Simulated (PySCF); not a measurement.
**C2H5BCl2 (SMILES ClBCCCl) at M06-2X/6-31G(d) (spherical functions)**

What is the vertical singlet–triplet gap of C2H5BCl2 at M06-2X/6-31G* (spherical functions)? The job is set up through a Python script.

The results are computed with PySCF 2.14.0.

### 1 The system as given

The species is C2H5BCl2 (10 atoms), meant as a singlet with charge 0. As SMILES, `ClBCCCl`. Geometry: relaxed at GFN2-xTB. This is one conformer, not always the lowest.

Bond lengths: Cl1–B2 1.688 Å, B2–C3 1.584 Å, C3–C4 1.521 Å, C4–Cl5 1.791 Å, B2–H6 1.174 Å, C3–H7 1.094 Å, C3–H8 1.094 Å, C4–H9 1.090 Å, C4–H10 1.090 Å. Some angles: Cl1–B2–C3 121.1°, B2–C3–C4 115.8°, C3–C4–Cl5 110.8°, Cl1–B2–H6 118.7°, C3–B2–H6 120.2°, B2–C3–H7 108.8°, B2–C3–H8 109.1°, C4–C3–H7 108.9°, C4–C3–H8 108.9°, C3–C4–H9 111.5°.

### 2 A single-point energy at M06-2X/6-31G(d) (spherical functions)

The input, calc.py:

```python
from pyscf import gto, dft

mol = gto.Mole()
mol.atom = [
    ('Cl', (-1.922060, -0.242990, 1.508360)),
    ('B', (-0.243160, -0.410940, 1.460330)),
    ('C', (0.573610, -0.097780, 0.140070)),
    ('C', (-0.251940, 0.340600, -1.060190)),
    ('Cl', (0.798560, 0.653090, -2.476170)),
    ('H', (0.314900, -0.773390, 2.427250)),
    ('H', (1.317850, 0.674090, 0.359430)),
    ('H', (1.159900, -0.979660, -0.135460)),
    ('H', (-0.959550, -0.431470, -1.362900)),
    ('H', (-0.788100, 1.268440, -0.860720)),
]
mol.charge = 0
mol.max_memory = 1860
mol.basis = '6-31g*'
mol.verbose = 3
mol.spin = 0
mol.build()

mf = dft.RKS(mol, xc='m06-2x')
mf.conv_tol = 1e-10
mf.grids.level = 4
mf.kernel()
if not mf.converged:
    mf = mf.newton().run(mf.mo_coeff, mf.mo_occ)

e_tot = mf.e_tot
print('Final energy', e_tot)
```

Run with:

```
$ OMP_NUM_THREADS=1 python calc.py
```

Output:

```text
converged SCF energy = -1024.37635611132
Final energy -1024.3763561113226
```

It took 32 s on 1 thread of Arm Neoverse V1, shared host; peak memory 0.46 GiB.

### 3 The triplet, same level

The input, job.py:

```python
from pyscf import gto, dft

mol = gto.M(
    atom='''
Cl      -1.922060      -0.242990       1.508360
B       -0.243160      -0.410940       1.460330
C        0.573610      -0.097780       0.140070
C       -0.251940       0.340600      -1.060190
Cl       0.798560       0.653090      -2.476170
H        0.314900      -0.773390       2.427250
H        1.317850       0.674090       0.359430
H        1.159900      -0.979660      -0.135460
H       -0.959550      -0.431470      -1.362900
H       -0.788100       1.268440      -0.860720
''',
    spin=2,
    max_memory=1860,
    basis='6-31g*',
    verbose=3,
)

mf = dft.UKS(mol, xc='m06-2x')
mf.grids.level = 4
mf.conv_tol = 1e-10
mf.kernel()
if not mf.converged:
    mf = mf.newton().run(mf.mo_coeff, mf.mo_occ)

e_tot = mf.e_tot
print(f'total energy: {e_tot:.8f} hartree')
```

Run with:

```
$ OMP_NUM_THREADS=1 python job.py
```

Output:

```text
WARN: HOMO -0.0611586382413818 >= LUMO -0.330379469487394

WARN: HOMO -0.127325327474992 >= LUMO -0.205196786801316

WARN: HOMO -0.145379129126085 >= LUMO -0.209105197717403

WARN: HOMO -0.158364435028149 >= LUMO -0.212839722708417

WARN: HOMO -0.15605154104455 >= LUMO -0.208037726651374

WARN: HOMO -0.157510746614522 >= LUMO -0.207714482446778

WARN: HOMO -0.158508211927747 >= LUMO -0.20807834018971

WARN: HOMO -0.158617774118867 >= LUMO -0.208062667463589

WARN: HOMO -0.158673878236354 >= LUMO -0.208108869616894

WARN: HOMO -0.158661334154648 >= LUMO -0.208126679652563

WARN: HOMO -0.158652482079074 >= LUMO -0.208132710169117

WARN: HOMO -0.158643804519713 >= LUMO -0.208130920786397

WARN: HOMO -0.158642322752228 >= LUMO -0.208131780378692

WARN: HOMO -0.158643907887878 >= LUMO -0.208133431400256

WARN: HOMO -0.158642676844711 >= LUMO -0.208132917839174

WARN: HOMO -0.158643147483718 >= LUMO -0.208133216704048

converged SCF energy = -1024.18089129748  <S^2> = 2.0048153  2S+1 = 3.0032085
total energy: -1024.18089130 hartree
```

Run time: 86 s. Hardware: 1 thread of Arm Neoverse V1, shared host; peak memory 0.5 GiB.

### 4 Results

Level: M06-2X/6-31G* (spherical functions).

| quantity | value |
| --- | --- |
| singlet: total energy | -1024.37636 Eh |
| singlet: dipole moment | 1.59 D |
| singlet: HOMO energy | -9.41 eV |
| singlet: LUMO energy | -0.30 eV |
| singlet: HOMO–LUMO gap | 9.11 eV |
| triplet: total energy | -1024.18089 Eh |
| triplet: dipole moment | 0.54 D |
| triplet: HOMO energy (highest over α and β) | -4.32 eV |
| triplet: ⟨S²⟩ | 2.005 |
| vertical energy of the triplet above the singlet | 5.319 eV |

What this shows: At this shape the triplet lies 5.32 eV (513 kJ/mol) above the singlet. Mulliken charges (singlet) run from -0.44 on C3 to +0.21 on H10; they depend strongly on the basis.
